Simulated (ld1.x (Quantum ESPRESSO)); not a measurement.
# Zr: generating and testing an ultrasoft potential

Task: generate the file, and judge it by its errors in other configurations, its logarithmic derivatives, its ghosts and its cutoff.

The numbers are computed with ld1.x (Quantum ESPRESSO) 7.5 (LDA (PW92), scalar-relativistic, spin-unpolarised reference atom).

**1. Settings**

The settings as typed:

```json
{
  "element": "zirconium (Zr, Z = 40)",
  "type": "ultrasoft",
  "frozen core": "[Ar] 3d10",
  "valence charge": "12",
  "reference configuration": "4s2 4p6 4d2 5s1.75 5p0.25",
  "partial waves": "4s (bound): rcut 1.55, rcutus 1.75 bohr; 5s (bound): rcut 1.55, rcutus 1.75 bohr; 4p (bound): rcut 1.80, rcutus 2.30 bohr; 5p (bound): rcut 1.80, rcutus 2.30 bohr; 4d (bound): rcut 1.35, rcutus 1.65 bohr; 4d channel at 0.3 Ry: rcut 1.35, rcutus 1.65 bohr",
  "local potential": "all-electron potential smoothed inside 1.65 bohr (lloc = -1)",
  "core correction": "a·sin(br)/r model core inside 1.50 bohr",
  "augmentation charge": "built from norm-conserving waves at rcut, not smoothed further"
}
```

An earlier all-electron run gives the scale for the radii.

All-electron outer shells of the reference configuration (LDA (PW92), scalar-relativistic, ld1.x):

```tsv
shell	level (eV)	outermost node (bohr)	outermost maximum (bohr)
3p	-317.56	0.18	0.40
3d	-175.26	–	0.35
4s	-54.84	0.55	1.08
4p	-32.82	0.56	1.17
5s	-4.79	1.47	3.11
4d	-4.01	0.58	1.61
5p	-1.71	1.70	4.10
```

**2. Generation**

Input file Zr.in:

```
 &input
   title='Zr', zed=40., rel=1, dft='PW', iswitch=3,
   config='[Kr] 4d2 5s1.75 5p0.25',
   nld=3, rlderiv=2.50, eminld=-6.0, emaxld=5.0, deld=0.02
 /
 &inputp
   pseudotype=3, tm=.true., lloc=-1, rcloc=1.65,
   nlcc=.true., rcore=1.50,
   file_pseudopw='Zr.UPF', file_wfcaegen='ae.wfc', file_wfcncgen='nc.wfc', file_beta='beta', file_chi='chi', file_wfcusgen='us.wfc'
 /
6
4S  1  0   2.00   0.00  1.55  1.75  0.0
5S  2  0   1.75   0.00  1.55  1.75  0.0
4P  2  1   6.00   0.00  1.80  2.30  0.0
5P  3  1   0.25   0.00  1.80  2.30  0.0
4D  3  2   2.00   0.00  1.35  1.65  0.0
4D  3  2   0.00   0.30  1.35  1.65  0.0
 &test
   configts(1)='4s2 4p6 4d2 5s1.75 5p0.25'
 /
```

Command:

```bash
$ ld1.x < Zr.in > Zr.out
```

The output, Zr.out (without the banner and most projector matrices):

```text
     Program LD1 v.7.5
     --------------------------- All-electron run ----------------------------

     Zr
     scalar relativistic calculation

     atomic number is 40.00
     dft =PW   lsd =0 sic =0 latt =0  beta=0.20 tr2=1.0E-14
     Exchange-correlation= PW
                           (   1   4   0   0   0   0   0)
     mesh =1225 r(mesh) = 100.59681 a.u. xmin = -7.00 dx = 0.01250
     1 Ry =  13.60569312 eV, c = 137.03599908

     n l     nl                  e(Ry)          e(Ha)          e(eV)
     1 0     1S 1( 2.00)     -1308.2341      -654.1171    -17799.4321
     2 0     2S 1( 2.00)      -181.3291       -90.6646     -2467.1088
     2 1     2P 1( 6.00)      -161.8339       -80.9169     -2201.8624
     3 0     3S 1( 2.00)       -29.6900       -14.8450      -403.9531
     3 1     3P 1( 6.00)       -23.3399       -11.6699      -317.5552
     4 0     4S 1( 2.00)        -4.0306        -2.0153       -54.8389
     4 1     4P 1( 6.00)        -2.4125        -1.2063       -32.8243
     3 2     3D 1(10.00)       -12.8815        -6.4407      -175.2614
     4 2     4D 1( 2.00)        -0.2949        -0.1474        -4.0121
     5 0     5S 1( 1.75)        -0.3518        -0.1759        -4.7867
     5 1     5P 1( 0.25)        -0.1258        -0.0629        -1.7118

     final scf error:  4.3E-15 reached in  39 iterations

     Etot =   -7189.138688 Ry,   -3594.569344 Ha,  -97813.214807 eV

     Ekin =    7389.762425 Ry,    3694.881213 Ha,  100542.839812 eV
     Encl =  -17317.634419 Ry,   -8658.817210 Ha, -235618.419521 eV
     Eh   =    2958.527635 Ry,    1479.263817 Ha,   40252.819094 eV
     Exc  =    -219.794329 Ry,    -109.897165 Ha,   -2990.454192 eV

     normalization and overlap integrals

     s(1S/1S) =  1.000000  <r> =   0.0371  <r2> =    0.0019  r(max) =   0.0241
     s(2S/2S) =  1.000000  <r> =   0.1628  <r2> =    0.0312  r(max) =   0.1368
     s(2P/2P) =  1.000000  <r> =   0.1418  <r2> =    0.0246  r(max) =   0.1093
     s(3S/3S) =  1.000000  <r> =   0.4594  <r2> =    0.2420  r(max) =   0.4111
     s(3P/3P) =  1.000000  <r> =   0.4628  <r2> =    0.2497  r(max) =   0.4010
     s(4S/4S) =  1.000000  <r> =   1.2116  <r2> =    1.6670  r(max) =   1.0764
     s(4P/4P) =  1.000000  <r> =   1.3685  <r2> =    2.1535  r(max) =   1.1748
     s(3D/3D) =  1.000000  <r> =   0.4528  <r2> =    0.2482  r(max) =   0.3451
     s(4D/4D) =  1.000000  <r> =   2.2783  <r2> =    6.4839  r(max) =   1.6058
     s(5S/5S) =  1.000000  <r> =   3.6773  <r2> =   15.4505  r(max) =   3.1147
     s(5P/5P) =  1.000000  <r> =   5.0504  <r2> =   29.5982  r(max) =   4.1005

     ------------------------ End of All-electron run ------------------------

     --------------------- Generating US pseudopotential ---------------------

      Generating local potential from pseudized AE potential:
      Matching radius rcloc =   1.6500

      Local pseudo, rcloc= 1.667 Estimated cut-off energy=     8.90 Ry

      Computing core charge for nlcc:

       r > 1.51 : true rho core
       r < 1.51 : rho core = a sin(br)/r    a=   0.13  b=   1.91

      Integrated core pseudo-charge :   0.11

      Wfc   4S  rcut= 1.547  Using Troullier-Martins method
      Wfc-us  4S rcutus= 1.753  Estimated cut-off energy=    17.30 Ry

      Wfc   5S  rcut= 1.547  Using Troullier-Martins method
      Wfc-us  5S rcutus= 1.753  Estimated cut-off energy=    33.68 Ry

      Wfc   4P  rcut= 1.797  Using Troullier-Martins method
      Wfc-us  4P rcutus= 2.307  Estimated cut-off energy=    16.12 Ry

      Wfc   5P  rcut= 1.797  Using Troullier-Martins method
      Wfc-us  5P rcutus= 2.307  Estimated cut-off energy=    30.23 Ry

      Wfc   4D  rcut= 1.365  Using Troullier-Martins method
      Wfc-us  4D rcutus= 1.667  Estimated cut-off energy=    40.01 Ry

      Wfc   4D  rcut= 1.365  Using Troullier-Martins method
      Wfc-us  4D rcutus= 1.667  Estimated cut-off energy=    41.27 Ry

     ------------------- End of pseudopotential generation -------------------

     [... the all-electron block is printed once more ...]


     Computing logarithmic derivative in   2.50275

       Warning: n=2, l=1 expected 0 nodes, found 1
       Setting wfc to zero for this iteration
       (This warning will only be printed once per wavefunction)

     Computing logarithmic derivative in   2.50275
     Computing the partial wave expansion
     R is outside the sphere for l=    0 j= 0.00
     R is outside the sphere for l=    0 j= 0.00
     R is outside the sphere for l=    1 j= 0.00
     R is outside the sphere for l=    1 j= 0.00
     R is outside the sphere for l=    2 j= 0.00
     R is outside the sphere for l=    2 j= 0.00

     ---------------------- Testing the pseudopotential ----------------------

     Zr
     scalar relativistic calculation

     atomic number is 40.00   valence charge is 12.00
     dft =PW   lsd =0 sic =0 latt =0  beta=0.20 tr2=1.0E-14
     mesh =1225 r(mesh) = 100.59681 xmin = -7.00 dx = 0.01250

     n l     nl             e AE (Ry)        e PS (Ry)    De AE-PS (Ry)
     1 0     4S   1( 2.00)       -4.03058       -4.17293        0.14235  !
     2 1     4P   1( 6.00)       -2.41254       -2.54439        0.13185  !
     3 2     4D   1( 2.00)       -0.29488       -0.39445        0.09957  !
     2 0     5S   1( 1.75)       -0.35182       -0.29390       -0.05792  !
     3 1     5P   1( 0.25)       -0.12582       -0.13053        0.00471

     eps = 1.5E-15  iter = 23

     Etot =   -7189.138688 Ry,   -3594.569344 Ha,  -97813.214807 eV
     Etotps =   -93.961868 Ry,     -46.980934 Ha,   -1278.416339 eV

     Ekin =      25.320805 Ry,      12.660402 Ha,     344.507099 eV
     Encl =    -191.039732 Ry,     -95.519866 Ha,   -2599.227963 eV
     Ehrt =      72.275720 Ry,      36.137860 Ha,     983.361269 eV
     Ecxc =     -11.118349 Ry,      -5.559174 Ha,    -151.272841 eV
     (Ecc =      -0.041012 Ry,      -0.020506 Ha,      -0.558003 eV)
     Epseu=      10.599688 Ry,       5.299844 Ha,     144.216096 eV

     ---------------------- End of pseudopotential test ----------------------
```

Wall time 3.7 s (1 thread of Neoverse-V1, shared host). (Generation and the later configuration tests together.)

Partial waves on a coarse radial grid (AE all-electron, PS pseudo):

| r (bohr) | 5s AE | 5s PS |
| --- | --- | --- |
| 0.115 | -0.1105 | -0.1223 |
| 0.230 | 0.0767 | -0.2344 |
| 0.345 | 0.1719 | -0.3271 |
| 0.460 | 0.0927 | -0.3939 |
| 0.575 | -0.0491 | -0.4310 |
| 0.690 | -0.1749 | -0.4378 |
| 0.805 | -0.2531 | -0.4165 |
| 0.920 | -0.2797 | -0.3715 |
| 1.035 | -0.2627 | -0.3082 |
| 1.150 | -0.2136 | -0.2324 |
| 1.265 | -0.1439 | -0.1494 |
| 1.380 | -0.0629 | -0.0633 |
| 1.495 | 0.0222 | 0.0228 |
| 1.610 | 0.1063 | 0.1065 |
| 1.725 | 0.1860 | 0.1860 |
| 1.840 | 0.2592 | 0.2592 |
| 1.955 | 0.3247 | 0.3247 |
| 2.070 | 0.3821 | 0.3821 |
| 2.185 | 0.4314 | 0.4314 |
| 2.300 | 0.4728 | 0.4728 |
| 2.415 | 0.5068 | 0.5068 |
| 2.530 | 0.5339 | 0.5339 |
| 2.645 | 0.5548 | 0.5548 |
| 2.760 | 0.5699 | 0.5699 |
| 2.875 | 0.5801 | 0.5801 |
| 2.990 | 0.5858 | 0.5858 |

[end of part 1 of 2]
